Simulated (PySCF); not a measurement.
**PBE/STO-3G run of BH2Br (SMILES BBr)**

Aim: the vertical ionisation energy of BH2Br at PBE/STO-3G, from 2 runs. 

The calculation is run with PySCF 2.14.0.

5 further runs of the same task are left out: 5 set aside as unsound or not needed.

## (1) The structure to begin with

The species is BH2Br (4 atoms), meant as a singlet with charge 0. As SMILES, `BBr`. The shape is that of a PBE0-D4/def2-TZVP optimisation.

Bond lengths: B1–Br2 1.891 Å, B1–H3 1.188 Å, B1–H4 1.188 Å. Angles: Br2–B1–H3 117.8°, Br2–B1–H4 117.8°, H3–B1–H4 124.3°.

## (2) A single-point energy at PBE/STO-3G

File job.py:

```python
# BBr
from pyscf import gto, dft

system = gto.M(
    atom=[
    ('B', (-0.153900, 0.025000, -0.096900)),
    ('Br', (1.470100, -0.363400, 0.790800)),
    ('H', (-1.111200, -0.617300, 0.191700)),
    ('H', (-0.149500, 0.895400, -0.905900)),
],
    verbose=3,
    basis='sto-3g',
    max_memory=1860,
)

myscf = dft.RKS(system, xc='pbe')
myscf.grids.level = 5
myscf.conv_tol = 1e-10
myscf.kernel()
if not myscf.converged:
    myscf = myscf.newton().run(myscf.mo_coeff, myscf.mo_occ)

e_final = myscf.e_tot
print('E(%s) = %.9f' % ('PBE', e_final))
```

The run is started by

```sh
$ OMP_NUM_THREADS=1 python job.py
```

The log of the run:

```text
converged SCF energy = -2571.26682084665
E(PBE) = -2571.266820847
```

Wall time 2.8 s (1 thread of Intel Xeon 6975P-C (Granite Rapids), shared host); peak memory 0.22 GiB.

## (3) The doublet cation at the same level

File input.py:

```python
from pyscf import gto, dft

molecule = gto.Mole()
molecule.atom = 'B -0.153900 0.025000 -0.096900; Br 1.470100 -0.363400 0.790800; H -1.111200 -0.617300 0.191700; H -0.149500 0.895400 -0.905900'
molecule.charge = 1
molecule.max_memory = 1860
molecule.spin = 1
molecule.verbose = 3
molecule.basis = 'sto-3g'
molecule.build()

mf = dft.UKS(molecule)
mf.xc = 'pbe'
mf.conv_tol = 1e-10
mf.grids.level = 5
mf.kernel()
if not mf.converged:
    mf = mf.newton().run(mf.mo_coeff, mf.mo_occ)

etot = mf.e_tot
print('E = %.10f Eh' % etot)
```

The run is started by

```sh
$ OMP_NUM_THREADS=1 python input.py
```

The log of the run:

```text
converged SCF energy = -2570.93729768285  <S^2> = 0.75112714  2S+1 = 2.0011268
E = -2570.9372976829 Eh
```

Run time: 5.4 s. Hardware: 1 thread of Intel Xeon 6975P-C (Granite Rapids), shared host; peak memory 0.23 GiB.

## (4) What came out

At PBE/STO-3G:

| quantity | value |
| --- | --- |
| singlet BH2Br: total energy | -2571.26682 Eh |
| singlet BH2Br: dipole moment | 0.04 D |
| singlet BH2Br: HOMO energy | -4.31 eV |
| singlet BH2Br: LUMO energy | -0.09 eV |
| singlet BH2Br: HOMO–LUMO gap | 4.22 eV |
| doublet cation: total energy | -2570.93730 Eh |
| doublet cation: HOMO energy (highest over α and β) | -14.64 eV |
| doublet cation: LUMO energy (lowest over α and β) | -13.44 eV |
| doublet cation: ⟨S²⟩ | 0.751 |
| vertical ionisation energy (to the doublet cation) | 8.967 eV |

In words: The vertical ionisation energy comes to 8.97 eV (207 kcal/mol). −ε(HOMO) before ionisation, 4.31 eV, is 4.65 eV below this ionisation energy. In a minimal basis such a difference can be off by several eV, whatever the method. Mulliken charges (doublet cation) run from +0.12 on H3 to +0.62 on Br2.
